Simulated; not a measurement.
# LiC6: one candidate of a structure search, part 4 of 4

The task: take a trial cell of LiC6 to zero force and stress.

DFT PBE, scalar-relativistic, plane waves, PAW. Earlier steps stand in the parts before.

**8. Changed: xc_grid 1, xc revpbe, dispersion d3bjatm**

input.yaml

```yaml
crystal:
  lattice:
    - [3.7024299771, 0.0, 0.0]
    - [0.0, 3.7024299771, 0.0]
    - [0.0, 0.0, 4.6395591437]
  atoms:
    - { symbol: Li, position: [0.5, 0.5, 0.0] }
    - { symbol: C, position: [0.5, 0.5, 0.6507893445] }
    - { symbol: C, position: [0.5, 0.5, 0.3492106555] }
    - { symbol: C, position: [0.0, 0.5, 0.1443422854] }
    - { symbol: C, position: [0.5, 0.0, 0.1443422854] }
    - { symbol: C, position: [0.0, 0.5, 0.8556577146] }
    - { symbol: C, position: [0.5, 0.0, 0.8556577146] }
basis:
  ecutwfc: 420
  xc_grid: 1
kpoints:
  mp_grid: { grid: [10, 10, 8] }
hamiltonian:
  xc: revpbe
  dispersion: d3bjatm
scf:
  occupations: { method: gaussian, width: 0.1 }
output:
  forces: true
  eigenvalues: true
  stress: true
relax:
  adjacent_minimum: "off"
  f_tol: 0.01
  max_steps: 80
  cell: { stress_tol: 0.05 }
```

On the command line:

```
> dft run input.yaml --threads 1 --pin off --max-ram 2560MiB --backend cpu --events-out ev --progress --plain --runs-dir out
```

Standard output:

```text
Warning: RAYON_NUM_THREADS=1 ignored (pool sized by the plan → 1); use --threads N
Engine: dft, aarch64-unknown-linux-gnu
Pseudopotentials: kind: paw
Pseudopotential: Li, paw, valence charge 3, recommended cutoff 420 eV (normal), Li.paw
Pseudopotential: C, paw, valence charge 4, recommended cutoff 420 eV (normal), C.paw
Functional definition: revPBE
  parameter kappa = 1.245
  parameter beta = 0.06672455060314922
  exchange = pbe_x(kappa = kappa, mu = beta*pi^2/3)
  correlation = pbe_c(beta = beta)
Crystal: 7 atoms, lattice volume = 63.599 Å³
Basis set: ecut = 420 eV, 1231 PW (Γ)
Bands: 21, of which v1, the nominal top of the filled ones, is band 14 counted from 1 (13 counted from 0)
Symmetry: 16 space group operations
Space group: P4/mmm (ITA 123), of the structure as read, at distance tolerance 4.0e-5 Å
k-points: 105 of 800
Non-local potential: Li, projectors of the file, l = 0: 3, l = 1: 2, l = 2: 1
Non-local potential: C, projectors of the file, l = 0: 2, l = 1: 2, l = 2: 1
PAW form: soft (Blöchl's): semilocal exchange-correlation on the pseudo side does not see the compensation charge
PAW frozen core: C, regenerated for the run's functional, and the local potential with it (the file was generated under x = pbe(κ = 0.804, μ = 0.2195149727645171), c = pbe(β = 0.06672455060314922))
PAW one-centre angular grid: Li, 110 points (default); XC on 64 Gauss nodes
PAW one-centre angular grid: C, 110 points (default); XC on 64 Gauss nodes
Initial density: superposition of atomic densities (neutral atoms: chi_scale 0, normalization atom), corrected by the library's trained network
Initial wavefunctions: pseudopotential atomic-orbital guess
Functional: x = revpbe(κ = 1.245, μ = 0.2195149727645171), c = pbe(β = 0.06672455060314922)
SCF iter   1: F=—  HF=-1700.305889 eV  |F-HF|=—  |Δ(HF+E_count)|=         —  Δρ=2.27e-2  dr2=4.37e-1  ethr=1.77e-3  ⟨swp⟩=5.9  Hψ=11256  notcnv=0  defer=11
preconditioner: auto → LDOS  [metal: Δε(μ)=0.022 eV  Ē_g=10.720 eV  σ=0.100 eV  W_gap=0.12  n_scr=14 (ndim 8)  ℏωp=23.3 eV  f_vac=0.037  D(μ)=1.35/eV (n_scr^D=6)  β→1.0]
SCF iter   2: F=—  HF=-1700.260261 eV  |F-HF|=—  |Δ(HF+E_count)|=   4.56e-2  Δρ=7.89e-3  dr2=5.46e-2  ethr=1.62e-3  ⟨swp⟩=2.1  Hψ=3672  notcnv=0  defer=204
SCF iter   3: F=—  HF=-1700.252133 eV  |F-HF|=—  |Δ(HF+E_count)|=   8.13e-3  Δρ=1.09e-3  dr2=1.09e-3  ethr=2.02e-4  ⟨swp⟩=2.1  Hψ=2793  notcnv=0  defer=204
SCF iter   4: F=—  HF=-1700.252163 eV  |F-HF|=—  |Δ(HF+E_count)|=   2.97e-5  Δρ=2.20e-4  dr2=3.33e-5  ethr=4.04e-6  ⟨swp⟩=2.0  Hψ=2902  notcnv=0  defer=204
SCF iter   5: F=—  HF=-1700.252162 eV  |F-HF|=—  |Δ(HF+E_count)|=   7.38e-7  Δρ=3.65e-5  dr2=5.00e-7  ethr=1.24e-7  ⟨swp⟩=2.0  Hψ=3094  notcnv=0  defer=204
SCF iter   6: F=-1700.252163 eV  HF=-1700.252163 eV  |F-HF|=8.35e-9  |Δ(HF+E_count)|=   7.73e-7  Δρ=8.45e-6  dr2=3.24e-8  ethr=3.70e-10  ⟨swp⟩=9.5  Hψ=11573  notcnv=0
WARN: dispersion: an atom stands within reach of a switch of its C6 between two reference coordination numbers of its element: through that C6 alone, e_disp changes by 0.025 eV or more while the distances to its neighbours run over a stretch of 0.05 Å that contains this geometry (sites counted from 0 in the run's list of atoms or, in a supercell that it derives, in that cell's: here a list of 7) — site 1 (C): coordination number 3.573 (about 3.20 to 3.94 with every neighbour 0.05 Å farther or nearer), switch near 3.492 between the references 3.984 (weight 0.66) and 2.999 (weight 0.34), e_disp changing by some 0.06 eV; site 2 (C): coordination number 3.573 (about 3.20 to 3.94 with every neighbour 0.05 Å farther or nearer), switch near 3.492 between the references 3.984 (weight 0.66) and 2.999 (weight 0.34), e_disp changing by some 0.06 eV; some 0.12 eV in sum. This is how the published method behaves, and the energy and the forces stay consistent. Where you compare this geometry's total energy with another's, compare their components.e_disp too, and, where the geometries are yours to choose, keep both on one side of the switch, which a site's coordination number tells: a relaxation that ends in reach of it can search the other side under relax.adjacent_minimum: search, except where no move that the cell, the constraints and the symmetry allow carries the atom there
SCF 1 converged in 6 iterations: F = -1700.252163 eV  dr2 = 3.24e-8
relax step   1: F+E_penalty+E_count = -1700.25216302 eV  Δ(F+E_penalty+E_count) = +0.000e0 eV  max|allowed force component| = 6.421e-1 eV/Å  Δτ_max = 0.0000 Å  P = +3.804 GPa  Ω = 63.599 Å³  (6 SCF iters, dr2 threshold 1.00e-7 eV, accepted)
Crystal: 7 atoms, lattice volume = 64.762 Å³
Basis set: ecut = 420 eV, 1239 PW (Γ)
Initial density: handed on by an earlier stage of this run
Initial wavefunctions: those handed on with the density
iter 1 solved again at ethr=1.99e-5 eV; its pass at ethr=3.10e-3 eV (dr2=5.37e-3 eV) is discarded
SCF iter   1: F=—  HF=-1700.287075 eV  |F-HF|=—  |Δ(HF+E_count)|=         —  Δρ=2.01e-3  dr2=4.52e-3  ethr=1.99e-5  ⟨swp⟩=2.3  Hψ=13408  notcnv=0
preconditioner: auto → LDOS  [metal: Δε(μ)=0.037 eV  Ē_g=10.595 eV  σ=0.100 eV  W_gap=0.20  n_scr=14 (ndim 8)  ℏωp=23.1 eV  f_vac=0.055  D(μ)=1.36/eV (n_scr^D=6)  β→1.0]
SCF iter   2: F=—  HF=-1700.286225 eV  |F-HF|=—  |Δ(HF+E_count)|=   8.50e-4  Δρ=9.70e-4  dr2=9.38e-4  ethr=1.67e-5  ⟨swp⟩=2.0  Hψ=3214  notcnv=0
SCF iter   3: F=—  HF=-1700.286057 eV  |F-HF|=—  |Δ(HF+E_count)|=   1.68e-4  Δρ=1.88e-4  dr2=4.72e-5  ethr=3.48e-6  ⟨swp⟩=2.0  Hψ=3176  notcnv=0
SCF iter   4: F=—  HF=-1700.286050 eV  |F-HF|=—  |Δ(HF+E_count)|=   6.74e-6  Δρ=2.91e-5  dr2=9.79e-7  ethr=1.75e-7  ⟨swp⟩=2.7  Hψ=3343  notcnv=0
SCF iter   5: F=-1700.286050 eV  HF=-1700.286050 eV  |F-HF|=3.70e-9  |Δ(HF+E_count)|=   6.99e-8  Δρ=3.99e-6  dr2=8.41e-9  ethr=2.59e-9  ⟨swp⟩=5.6  Hψ=9386  notcnv=0
WARN: dispersion: an atom stands within reach of a switch of its C6 between two reference coordination numbers of its element: through that C6 alone, e_disp changes by 0.025 eV or more while the distances to its neighbours run over a stretch of 0.05 Å that contains this geometry (sites counted from 0 in the run's list of atoms or, in a supercell that it derives, in that cell's: here a list of 7) — site 1 (C): coordination number 3.455 (about 3.11 to 3.80 with every neighbour 0.05 Å farther or nearer), switch near 3.492 between the references 2.999 (weight 0.57) and 3.984 (weight 0.43), e_disp changing by some 0.06 eV; site 2 (C): coordination number 3.455 (about 3.11 to 3.80 with every neighbour 0.05 Å farther or nearer), switch near 3.492 between the references 2.999 (weight 0.57) and 3.984 (weight 0.43), e_disp changing by some 0.06 eV; some 0.12 eV in sum. This is how the published method behaves, and the energy and the forces stay consistent. Where you compare this geometry's total energy with another's, compare their components.e_disp too, and, where the geometries are yours to choose, keep both on one side of the switch, which a site's coordination number tells: a relaxation that ends in reach of it can search the other side under relax.adjacent_minimum: search, except where no move that the cell, the constraints and the symmetry allow carries the atom there
SCF 2 converged in 5 iterations: F = -1700.286050 eV  dr2 = 8.41e-9
relax step   2: F+E_penalty+E_count = -1700.28605010 eV  Δ(F+E_penalty+E_count) = -3.389e-2 eV  max|allowed force component| = 7.764e-1 eV/Å  Δτ_max = 0.0041 Å  P = +3.295 GPa  Ω = 64.762 Å³  energy of the carried Pulay correction = -2.752e-3 eV  (5 SCF iters, dr2 threshold 7.00e-7 eV, accepted)
Crystal: 7 atoms, lattice volume = 73.432 Å³
Basis set: ecut = 420 eV, 1473 PW (Γ)
iter 1 solved again at ethr=1.41e-3 eV; its pass at ethr=3.10e-3 eV (dr2=3.80e-1 eV) is discarded
SCF iter   1: F=—  HF=-1700.349184 eV  |F-HF|=—  |Δ(HF+E_count)|=         —  Δρ=1.60e-2  dr2=3.88e-1  ethr=1.41e-3  ⟨swp⟩=1.2  Hψ=14155  notcnv=0
preconditioner: auto → LDOS  [metal: Δε(μ)=0.003 eV  Ē_g=10.018 eV  σ=0.100 eV  W_gap=0.01  n_scr=18 (ndim 8)  ℏωp=21.7 eV  f_vac=0.093  D(μ)=2.91/eV (n_scr^D=28)  β→1.0]
SCF iter   2: F=—  HF=-1700.280372 eV  |F-HF|=—  |Δ(HF+E_count)|=   6.88e-2  Δρ=4.61e-3  dr2=1.04e-2  ethr=1.41e-3  ⟨swp⟩=2.4  Hψ=3893  notcnv=0
SCF iter   3: F=—  HF=-1700.284112 eV  |F-HF|=—  |Δ(HF+E_count)|=   3.74e-3  Δρ=1.62e-3  dr2=2.44e-3  ethr=3.85e-5  ⟨swp⟩=2.0  Hψ=3697  notcnv=0  defer=2
SCF iter   4: F=—  HF=-1700.283588 eV  |F-HF|=—  |Δ(HF+E_count)|=   5.24e-4  Δρ=2.43e-4  dr2=3.49e-5  ethr=9.05e-6  ⟨swp⟩=2.0  Hψ=3080  notcnv=0  defer=2
SCF iter   5: F=—  HF=-1700.283605 eV  |F-HF|=—  |Δ(HF+E_count)|=   1.73e-5  Δρ=5.01e-5  dr2=8.75e-7  ethr=1.29e-7  ⟨swp⟩=2.2  Hψ=3350  notcnv=0  defer=2
SCF iter   6: F=-1700.283606 eV  HF=-1700.283606 eV  |F-HF|=2.72e-8  |Δ(HF+E_count)|=   6.07e-7  Δρ=7.59e-6  dr2=2.79e-8  ethr=2.59e-9  ⟨swp⟩=6.7  Hψ=9889  notcnv=0
SCF 3 converged in 6 iterations: F = -1700.283606 eV  dr2 = 2.79e-8
relax step   3: F+E_penalty+E_count = -1700.28360572 eV  Δ(F+E_penalty+E_count) = +2.444e-3 eV  max|allowed force component| = 2.284e-1 eV/Å  Δτ_max = 0.0421 Å  P = -2.260 GPa  Ω = 73.432 Å³  energy of the carried Pulay correction = -2.179e-2 eV  (6 SCF iters, dr2 threshold 7.00e-7 eV, accepted)
[... from here on, the SCF cycles and remarks between the steps are left out ...]
relax step   4: F+E_penalty+E_count = -1700.32665566 eV  Δ(F+E_penalty+E_count) = -4.305e-2 eV  max|allowed force component| = 1.803e-1 eV/Å  Δτ_max = 0.0128 Å  P = -0.710 GPa  Ω = 69.908 Å³  energy of the carried Pulay correction = -1.435e-2 eV  (5 SCF iters, dr2 threshold 7.00e-7 eV, accepted)
relax step   5: F+E_penalty+E_count = -1700.33203545 eV  Δ(F+E_penalty+E_count) = -5.380e-3 eV  max|allowed force component| = 1.304e-1 eV/Å  Δτ_max = 0.0094 Å  P = -0.038 GPa  Ω = 68.835 Å³  energy of the carried Pulay correction = -1.201e-2 eV  (5 SCF iters, dr2 threshold 7.00e-7 eV, accepted)
relax step   6: F+E_penalty+E_count = -1700.33322498 eV  Δ(F+E_penalty+E_count) = -1.190e-3 eV  max|allowed force component| = 1.551e-2 eV/Å  Δτ_max = 0.0021 Å  P = +0.051 GPa  Ω = 68.564 Å³  energy of the carried Pulay correction = -1.141e-2 eV  (4 SCF iters, dr2 threshold 7.00e-7 eV, accepted)
relax step   7: F+E_penalty+E_count = -1700.33338183 eV  Δ(F+E_penalty+E_count) = -1.569e-4 eV  max|allowed force component| = 1.028e-2 eV/Å  Δτ_max = 0.0002 Å  P = +0.017 GPa  Ω = 68.509 Å³  energy of the carried Pulay correction = -1.129e-2 eV  (3 SCF iters, dr2 threshold 2.48e-7 eV, accepted)
relax step   8: F+E_penalty+E_count = -1700.33339713 eV  Δ(F+E_penalty+E_count) = -1.530e-5 eV  max|allowed force component| = 2.201e-3 eV/Å  Δτ_max = 0.0003 Å  P = -0.006 GPa  Ω = 68.506 Å³  energy of the carried Pulay correction = -1.128e-2 eV  (4 SCF iters, dr2 threshold 6.61e-9 eV, accepted)
relax step   9: F+E_penalty+E_count = -1700.35017808 eV  Δ(F+E_penalty+E_count) = -1.678e-2 eV  max|allowed force component| = 7.279e-3 eV/Å  Δτ_max = 0.0000 Å  P = +0.350 GPa  Ω = 68.506 Å³  stress off target by 4.17e-1 GPa  SCF on the basis re-selected at this cell (its energy is not comparable with the rows above)  (5 SCF iters)
relax step  10: F+E_penalty+E_count = -1700.34938718 eV  Δ(F+E_penalty+E_count) = +7.909e-4 eV  max|allowed force component| = 1.132e-2 eV/Å  Δτ_max = 0.0035 Å  P = +0.051 GPa  Ω = 69.319 Å³  energy of the carried Pulay correction = -2.029e-3 eV  (5 SCF iters, dr2 threshold 4.35e-7 eV, accepted)
relax step  11: F+E_penalty+E_count = -1700.34880810 eV  Δ(F+E_penalty+E_count) = +5.791e-4 eV  max|allowed force component| = 1.954e-3 eV/Å  Δτ_max = 0.0014 Å  P = +0.005 GPa  Ω = 69.577 Å³  energy of the carried Pulay correction = -2.694e-3 eV  (5 SCF iters, dr2 threshold 1.25e-8 eV, accepted)
iter 1 solved again at ethr=5.69e-8 eV; its pass at ethr=3.10e-3 eV (dr2=1.54e-5 eV) is discarded
SCF iter   1: F=—  HF=-1700.351544 eV  |F-HF|=—  |Δ(HF+E_count)|=         —  Δρ=7.86e-5  dr2=5.76e-7  ethr=5.69e-8  ⟨swp⟩=3.4  Hψ=17197  notcnv=0
preconditioner: auto → LDOS  [metal: Δε(μ)=0.048 eV  Ē_g=10.250 eV  σ=0.100 eV  W_gap=0.27  n_scr=18 (ndim 8)  ℏωp=22.3 eV  f_vac=0.061  D(μ)=1.98/eV (n_scr^D=14)  β→1.0]
SCF iter   2: F=—  HF=-1700.351560 eV  |F-HF|=—  |Δ(HF+E_count)|=   1.53e-5  Δρ=6.91e-6  dr2=1.86e-8  ethr=2.13e-9  ⟨swp⟩=2.0  Hψ=3521  notcnv=0
SCF iter   3: F=—  HF=-1700.351560 eV  |F-HF|=—  |Δ(HF+E_count)|=   2.98e-9  Δρ=1.14e-6  dr2=8.55e-10  ethr=6.89e-11  ⟨swp⟩=2.0  Hψ=3520  notcnv=0
SCF iter   4: F=-1700.351560 eV  HF=-1700.351560 eV  |F-HF|=1.09e-11  |Δ(HF+E_count)|=  1.48e-10  Δρ=3.37e-7  dr2=5.17e-11  ethr=1.00e-12  ⟨swp⟩=6.0  Hψ=9405  notcnv=0
WARN: dispersion: an atom stands within reach of a switch of its C6 between two reference coordination numbers of its element: through that C6 alone, e_disp changes by 0.025 eV or more while the distances to its neighbours run over a stretch of 0.05 Å that contains this geometry (sites counted from 0 in the run's list of atoms or, in a supercell that it derives, in that cell's: here a list of 7) — site 3 (C): coordination number 3.535 (about 3.39 to 3.68 with every neighbour 0.05 Å farther or nearer), switch near 3.492 between the references 3.984 (weight 0.58) and 2.999 (weight 0.42), e_disp changing by some 0.03 eV; site 4 (C): coordination number 3.535 (about 3.39 to 3.68 with every neighbour 0.05 Å farther or nearer), switch near 3.492 between the references 3.984 (weight 0.58) and 2.999 (weight 0.42), e_disp changing by some 0.03 eV; site 5 (C): coordination number 3.535 (about 3.39 to 3.68 with every neighbour 0.05 Å farther or nearer), switch near 3.492 between the references 3.984 (weight 0.58) and 2.999 (weight 0.42), e_disp changing by some 0.03 eV; site 6 (C): coordination number 3.535 (about 3.39 to 3.68 with every neighbour 0.05 Å farther or nearer), switch near 3.492 between the references 3.984 (weight 0.58) and 2.999 (weight 0.42), e_disp changing by some 0.03 eV; some 0.12 eV in sum. This is how the published method behaves, and the energy and the forces stay consistent. Where you compare this geometry's total energy with another's, compare their components.e_disp too, and, where the geometries are yours to choose, keep both on one side of the switch, which a site's coordination number tells: a relaxation that ends in reach of it can search the other side under relax.adjacent_minimum: search, except where no move that the cell, the constraints and the symmetry allow carries the atom there
SCF 12 converged in 4 iterations: F = -1700.351560 eV  dr2 = 5.17e-11
relax step  12: F+E_penalty+E_count = -1700.35155972 eV  Δ(F+E_penalty+E_count) = -2.752e-3 eV  max|allowed force component| = 1.219e-3 eV/Å  Δτ_max = 0.0000 Å  P = +0.027 GPa  Ω = 69.577 Å³  stress off target by 4.37e-2 GPa  SCF on the basis re-selected at this cell (its energy is not comparable with the rows above)  (4 SCF iters)
basis re-selected at this cell: Δ(F+E_penalty+E_count) = -2.752e-3 eV, ΔP = +0.021 GPa vs the last step (what re-selecting the basis moved, of the pressure what is left beyond the Pulay correction that the steps carried, after the strain that the cell walked since its last selection, with what the two solves' SCF thresholds leave and, on support functions, any second-order correction that the steps lacked; it is no measure of the basis error at this ecutwfc). This SCF's stress stands 4.37e-2 GPa from its target on what of the cell is left free (relax.cell.stress_tol is 5.00e-2 GPa) and its largest allowed force component is 1.22e-3 eV/Å (relax.f_tol is 1.00e-2 eV/Å): within both
dispersion: the relaxed geometry stands within reach of a switch of an atom's C6, across which e_disp changes (each atom's share, over what another start of this relaxation can change, counted as every distance, since the cell relaxes too: site 3 (C), some 0.03 eV, crossed with farther neighbours; site 4 (C), some 0.03 eV, crossed with farther neighbours; site 5 (C), some 0.03 eV, crossed with farther neighbours; site 6 (C), some 0.03 eV, crossed with farther neighbours; some 0.12 eV in sum): a start on the other side of the switch can end at another minimum, lower or higher, and the walk did not compare the two: the search finds no start: the shortest move that carries the atoms past their switches is longer than one may be, or their switch too gentle for it, or the run's symmetry leaves no such move, or it raises the dispersion energy and nothing straight past it gives that back (hamiltonian.dispersion, Limitations)
SCF converged after 4 iterations
Free energy (F): -1700.351560 eV
Harris-Foulkes:  -1700.351560 eV  (|F-HF|=1.09e-11)
Internal energy: -1700.341657 eV  (E = F + TS)
E sigma→0 (E₀):  -1700.346608 eV
Entropy (-TS):   -0.009903 eV (-1.415 meV/atom)
Fermi energy:    4.526264 eV
--- Per-component energies (eV) ---
  E_band       = -129.533610
  E_kinetic    = 525.990164
  E_local      = -939.256797  (includes V_loc(G=0)·N_el)
  E_nonlocal   = 131.104878
  E_hartree    = 276.867787
  E_xc         = -288.803509
  E_vxc        = -356.676430  (∫ρ·V_xc dr)
  E_paw        = -617.099731  (= ΣΔE_a)
  E_vpaw       = -44.431134  (= ΣTr[D̂ρ^β])
  E_aug_tail   = 0.000045  (compensation charges beyond the density's cutoff)
  E_ewald      = -787.029271
  E_disp       = -2.045218  (pairwise vdW)
  E_core_change = -0.070005  (= ΣΔE_core)
  E_smearing   = -0.009903  (= −TS)
  E_closure    = 0.000000  (closes the sum)
  Σ components = -1700.351560   (vs F -1700.351560, Δ=0.00e0)
--- Forces (eV/Å), atoms counted from 1 ---
  atom   1  Li     0.00000000     0.00000000    -0.00000000
  atom   2  C     -0.00000000     0.00000000     0.00121893
  atom   3  C      0.00000000     0.00000000    -0.00121893
  atom   4  C     -0.00000000     0.00000000     0.00120448
  atom   5  C     -0.00000000     0.00000000     0.00120448
  atom   6  C      0.00000000     0.00000000    -0.00120448
  atom   7  C      0.00000000     0.00000000    -0.00120448
  max |Σ_I F_I| component: 1.11e-16 eV/Å
--- Stress (GPa, compression-positive) ---
        0.017971      -0.000000       0.000000
       -0.000000       0.017971       0.000000
        0.000000       0.000000       0.043736
  P = ⅓ Tr σ = 0.0266 GPa (0.266 kbar)
--- Band table (eV; the first three rows and the last of 105) ---
  k-point 0: bands = ["-39.8883", "-11.4609", "-9.0848", "-8.2569", "-5.3480", "-1.6405", "-1.6405", "0.1595", "1.5004", "3.3302", "3.3352", "3.3352", "3.5905", "4.2290", "4.2290", "4.8271", "4.8607", "4.8607", "10.4546", "10.4546", "14.1906"]
  k-point 1: bands = ["-39.8883", "-11.4060", "-9.2576", "-8.2545", "-5.0897", "-1.5628", "-1.5628", "-0.0894", "1.3864", "2.7457", "2.7457", "3.4848", "3.6854", "4.0843", "4.0843", "4.8459", "5.7246", "5.7246", "10.4107", "10.4107", "13.8977"]
  k-point 2: bands = ["-39.8883", "-11.2435", "-9.6613", "-8.2488", "-4.4360", "-1.3397", "-1.3397", "-0.7250", "1.1616", "1.8086", "1.8086", "3.8105", "3.8284", "4.0671", "4.0671", "4.9489", "7.0560", "7.0560", "10.3020", "10.3020", "13.1110"]
  k-point 104: bands = ["-39.8857", "-9.9666", "-9.5615", "-9.5615", "-4.2436", "-2.6227", "-2.6227", "-0.8228", "-0.3345", "2.0218", "2.0218", "4.3705", "4.4962", "5.2979", "5.2979", "5.3857", "5.7082", "10.7762", "10.8503", "10.8503", "11.9099"]
--- Relaxed structure (10 steps of the walk, 10 accepted, 2 SCFs on fresh bases) ---
  F+E_penalty+E_count = -1700.35155972 eV   max|allowed force component| = 1.219e-3 eV/Å   (the final SCF, on the basis selected at the relaxed cell)
  cell:  # Å, volume = 69.5768 Å³
    - [3.829810617056005, 6.698976682341065e-34, 0.0]
    - [7.14557512783047e-34, 3.829810617056005, 0.0]
    - [0.0, 0.0, 4.743620549422709]
  atoms:
    - { symbol: Li, position: [0.49999999999999994, 0.49999999999999994, -5.424864351240016e-20] }
    - { symbol: C, position: [0.49999999999999994, 0.49999999999999994, 0.6438864869669971] }
    - { symbol: C, position: [0.49999999999999994, 0.49999999999999994, 0.356113513033003] }
    - { symbol: C, position: [4.658760331164e-34, 0.49999999999999994, 0.1395303937647503] }
    - { symbol: C, position: [0.49999999999999994, 1.7257086884913598e-35, 0.1395303937647503] }
    - { symbol: C, position: [4.8106488208617446e-35, 0.49999999999999994, 0.86046960623525] }
    - { symbol: C, position: [0.49999999999999994, 2.375933661110477e-35, 0.86046960623525] }
```

Run time: 94 s. Hardware: 1 thread of Arm Neoverse V2, shared host; peak memory 0.4 GiB.

```
    run     ending   energy change  pressure (GPa)  gap (eV)  force (eV/Å)  cycles  time
 step 7  converged               -             0.0      0.00          0.00       -  48 s
variant  converged  not comparable             0.0      0.00          0.00       -  94 s
```

A change of functional puts the total energy on another scale; the final volume goes from 64.04 to 69.58 Å³. The numerical grids and dispersion term changed too. Cost: 94 s against 48 s.

**9. Outcome**

The summary covers parts 1 to 4. Changes of volume or cell count from the first structure of part 1.

```
                              quantity                                                                      value
symmetry at the end (tolerance 0.05 Å)                                               space group P4/mmm (No. 123)
                     conventional cell  a = 3.713 Å, b = 3.713 Å, c = 4.645 Å, α = 90.00°, β = 90.00°, γ = 90.00°
                                volume                                                               9.15 Å³/atom
              energy over the elements                                                              +2.61 eV/atom
                       gap on the mesh                                                               none (metal)
```

**Reading.** The space group P4/mmm (No. 123) is kept, and the volume per atom shrinks by 29.6 % from the first guess. The formation energy is positive, so the separate elements lie lower. No finished test with a distortion of lower symmetry is shown, so the end may be a saddle point. Other magnetic orders were not searched.
